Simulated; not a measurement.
WAu:

```
W Au
1.0
     0.00000    2.74798    2.74798
     2.74798    0.00000    2.74798
     2.74798    2.74798    0.00000
W Au
1 1
Direct
  0.00000 0.00000 0.00000
  0.75000 0.75000 0.75000
```

The cell was built by a generator and needn't be a form met in nature.

| Quantity | Value |
| --- | --- |
| Program | unnamed code |
| Task | relaxation of cell and atoms |
| Functional | HF |
| Potentials or basis | built-in PAW |
| Cutoff | 420 eV (not typed: the program's choice for these potentials) |
| k mesh | 4 × 4 × 4 |
| Occupations | fermi-dirac, width 0.05 eV |
| Spin | no spin polarisation |

At the start: volume 20.75 Å³/atom.

How do energy, volume and symmetry change on relaxing?

It ends after 6 steps and the volume is 25.99 Å³/atom (+25.2 %); space group F-43m (No. 216, to 0.05 Å).

The path:
```
step  energy change (eV)  largest force (eV/Å)  volume (Å³)
   1              0.0000                0.0000        41.50
   2             -0.8217                0.0000        47.87
   3             -0.9116                0.0000        50.50
   4             -0.9211                0.0000        51.74
   5             -0.9209                0.0000        51.97
   6             -0.9542                0.0000        51.97
```

Final structure:
```
CELL_PARAMETERS angstrom
0.00000 2.96196 2.96196
2.96196 0.00000 2.96196
2.96196 2.96196 0.00000
ATOMIC_POSITIONS crystal
W 0.00000 0.00000 0.00000
Au 0.75000 0.75000 0.75000
```

Caveat: the k mesh is coarse (spacing up to 0.50 Å⁻¹), so the values aren't converged, least of all with exact exchange; the volume moved by over 15 %; the plane-wave basis is chosen anew once the cell has moved, so the energies of steps on either side of that aren't comparable; the pressure holds a Pulay correction of +0.3 GPa for the finite cutoff; the PAW data sets come from PBE, with cores solved anew for the run's functional, which leaves a small shift of forces and pressure.

Cost: a run of the HF cell relaxation behind this (2 atoms in its input) took 80 s of wall time on 2 threads of Arm Neoverse V1, with a peak memory of 0.77 GiB. The command was `dft run input.yaml --threads 2 --pin off --max-ram 5632MiB --backend cpu --events-out ev --progress --plain --runs-dir out`. The host was shared, and the program was a development build.
